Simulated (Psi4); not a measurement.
**SiCNCl2 (SMILES N#C[Si](Cl)Cl) at U-wB97X/def2-SVP**

Aim: the vertical doublet–quartet gap of SiCNCl2 at U-wB97X/def2-SVP, from 2 runs. 

Program for the calculation: Psi4 1.11.

4 further runs of the same task are left out: 3 that didn't finish, 1 set aside as unsound or not needed. Runs told in other sessions of the task aren't counted.

### 1 The molecule

SiCNCl2: 5 atoms, total charge 0, spin state doublet. SMILES: `N#C[Si](Cl)Cl`. The shape is that of a PBE0-D4/def2-TZVP optimisation.

Bond lengths: N1–C2 1.153 Å, C2–Si3 1.837 Å, Si3–Cl4 2.030 Å, Si3–Cl5 2.030 Å. Angles: N1–C2–Si3 173.8°, C2–Si3–Cl4 108.0°, C2–Si3–Cl5 108.0°, Cl4–Si3–Cl5 112.0°.

### 2 Energy and gradient at U-wB97X/def2-SVP

File job.dat:

```
memory 2200 MB

molecule mol {
  0 2
  N      1.201600    -1.321300     1.493500
  C      0.679800    -0.711000     0.665600
  Si    -0.019800     0.182100    -0.779800
  Cl    -1.952900    -0.397300    -0.997900
  Cl     0.141100     2.173800    -0.422800
  symmetry c1
  no_reorient
  no_com
}

set basis def2-SVP
set reference uks
set puream true
set e_convergence 1e-09
set d_convergence 1e-08
set scf_type pk
set dft_radial_points 99
set dft_spherical_points 590
set maxiter 100

result, w = gradient('wb97x', return_wfn=True)
oeprop(w, 'WIBERG_LOWDIN_INDICES', 'LOWDIN_CHARGES', 'DIPOLE', title='WB97X')
```

Run with:

```bash
$ psi4 -i job.dat -o job.out -n 1
```

job.out:

```text
[...]
  Running in c1 symmetry.
[...]
  Nuclear repulsion =  295.386725315522369
[...]
  Multiplicity = 2
[...]
  Nalpha       = 31
  Nbeta        = 30
[...]
    Number of basis functions: 82
[...]
   @UKS iter   1: -1302.14045024168627   -4.93171e-01   6.03429e-03 ADIIS/DIIS
[...]
   @UKS iter  18: -1302.29952553454723   -1.13687e-12   2.16257e-09 DIIS
[...]
   @S^2 Observed:                7.530063476E-01
[...]
    Orbital Energies [Eh]
    ---------------------
    Alpha Occupied:
       1A   -101.508911     2A   -101.508848     3A    -66.234476
       4A    -14.440835     5A    -10.319313     6A     -9.583143
       7A     -9.583114     8A     -7.349461     9A     -7.349456
      10A     -7.342598    11A     -7.342593    12A     -7.341861
      13A     -7.341859    14A     -5.497835    15A     -3.858145
      16A     -3.857795    17A     -3.856311    18A     -1.050450
      19A     -1.010928    20A     -0.983526    21A     -0.735711
      22A     -0.597295    23A     -0.555765    24A     -0.521281
      25A     -0.502822    26A     -0.489329    27A     -0.486233
      28A     -0.466827    29A     -0.466117    30A     -0.454108
      31A     -0.351351
[...]
  @UKS Final Energy: -1302.29952553454723
   => Energetics <=
    Nuclear Repulsion Energy =            295.3867253155223693
    One-Electron Energy =               -2383.8286185584602208
    Two-Electron Energy =                 853.8567993121944255
    DFT Exchange-Correlation Energy =     -67.7144316038035896
    Empirical Dispersion Energy =           0.0000000000000000
    VV10 Nonlocal Energy =                  0.0000000000000000
    Total Energy =                      -1302.2995255345472287
  UHF NO Occupations:
  HONO-2 :   29  A 1.9996774
  HONO-1 :   30  A 1.9991219
[...]
  -Total Gradient:
     Atom            X                  Y                   Z
    ------   -----------------  -----------------  -----------------
       1       -0.005289476597     0.006369305666    -0.009219630489
       2        0.002734556271    -0.003138876550     0.004087148182
       3       -0.003549028737     0.001588565475     0.005786144148
       4        0.006095388404     0.001618967242     0.000454035587
       5       -0.000259582965    -0.006179090002    -0.001290254051
[...]
 Multipole Moments:
 ------------------------------------------------------------------------------------
     Multipole            Electronic (a.u.)      Nuclear  (a.u.)        Total (a.u.)
 ------------------------------------------------------------------------------------
 L = 1.  Multiply by 2.5417464519 to convert [e a0] to [Debye]
 Dipole X            :         34.8753777          -35.1258513           -0.2504736
 Dipole Y            :        -35.9596692           36.3485041            0.3888348
 Dipole Z            :         38.1418202          -38.9680424           -0.8262223
 Magnitude           :                                                    0.9468753
[...]
```

Run time: 18 s. Hardware: 1 thread of Intel Xeon 6975P-C (Granite Rapids), shared host; peak memory 0.81 GiB.

### 3 The quartet

File input.dat:

```
memory 2200 MB

molecule m {
  0 4
  N      1.201600    -1.321300     1.493500
  C      0.679800    -0.711000     0.665600
  Si    -0.019800     0.182100    -0.779800
  Cl    -1.952900    -0.397300    -0.997900
  Cl     0.141100     2.173800    -0.422800
  symmetry c1
  no_reorient
  no_com
}

set {
  basis                def2-SVP
  reference            uks
  puream               true
  e_convergence        1e-09
  d_convergence        1e-08
  scf_type             pk
  dft_radial_points    99
  dft_spherical_points 590
  maxiter              100
}

result, w = gradient("wb97x", return_wfn=True)
```

Run with:

```bash
$ psi4 -n 1 input.dat output.dat
```

output.dat, shortened:

```text
[...]
  Running in c1 symmetry.
[...]
  Nuclear repulsion =  295.386725315522369
[...]
  Multiplicity = 4
[...]
  Nalpha       = 32
  Nbeta        = 29
[...]
    Number of basis functions: 82
[...]
   @UKS iter   1: -1301.57927779657780    6.80016e-02   9.16419e-03 ADIIS/DIIS
[...]
   @UKS iter  18: -1302.07641039968667   -6.36646e-12   6.95990e-09 DIIS
[...]
   @S^2 Observed:                3.758146214E+00
[...]
  @UKS Final Energy: -1302.07641039968667
   => Energetics <=
    Nuclear Repulsion Energy =            295.3867253155223693
    One-Electron Energy =               -2383.7886402213807742
    Two-Electron Energy =                 854.0763402496646677
    DFT Exchange-Correlation Energy =     -67.7508357434926154
    Empirical Dispersion Energy =           0.0000000000000000
    VV10 Nonlocal Energy =                  0.0000000000000000
    Total Energy =                      -1302.0764103996866652
  UHF NO Occupations:
  HONO-2 :   30  A 1.0000000
  HONO-1 :   31  A 1.0000000
[...]
 Multipole Moments:
 ------------------------------------------------------------------------------------
     Multipole            Electronic (a.u.)      Nuclear  (a.u.)        Total (a.u.)
 ------------------------------------------------------------------------------------
 L = 1.  Multiply by 2.5417464519 to convert [e a0] to [Debye]
 Dipole X            :         35.0956714          -35.1258513           -0.0301799
 Dipole Y            :        -36.2245832           36.3485041            0.1239209
 Dipole Z            :         38.5241238          -38.9680424           -0.4439186
 Magnitude           :                                                    0.4618777
[...]
  -Total Gradient:
     Atom            X                  Y                   Z
    ------   -----------------  -----------------  -----------------
       1       -0.131111486493     0.154154634083    -0.211612451784
       2        0.132432212224    -0.158015974626     0.224043156982
       3       -0.020548425529     0.020436519565    -0.016562710428
       4        0.015065710870    -0.001375809262     0.003548093993
       5        0.003953496152    -0.015010166200     0.000495680460
[...]
```

Wall time 19 s (1 thread of Intel Xeon 6975P-C (Granite Rapids), shared host); peak memory 0.81 GiB.

### 4 Results

Level: U-wB97X/def2-SVP.

| quantity | value |
| --- | --- |
| doublet: total energy | -1302.29953 Eh |
| doublet: dipole moment | 2.41 D |
| doublet: HOMO energy (highest over α and β) | -9.56 eV |
| doublet: LUMO energy (lowest over α and β) | -2.32 eV |
| doublet: ⟨S²⟩ | 0.753 |
| doublet: largest force on an atom | 0.637 eV/Å |
| quartet: total energy | -1302.07641 Eh |
| quartet: dipole moment | 1.17 D |
| quartet: HOMO energy (highest over α and β) | -6.85 eV |
| quartet: LUMO energy (lowest over α and β) | -4.57 eV |
| quartet: ⟨S²⟩ | 3.758 |
| quartet: largest force on an atom | 15.657 eV/Å |
| vertical energy of the quartet above the doublet | 6.071 eV |

In words: At this shape the quartet lies 6.07 eV (140 kcal/mol) above the doublet. The largest force (doublet) is 0.64 eV/Å: the shape isn't a stationary point for this species at this level.
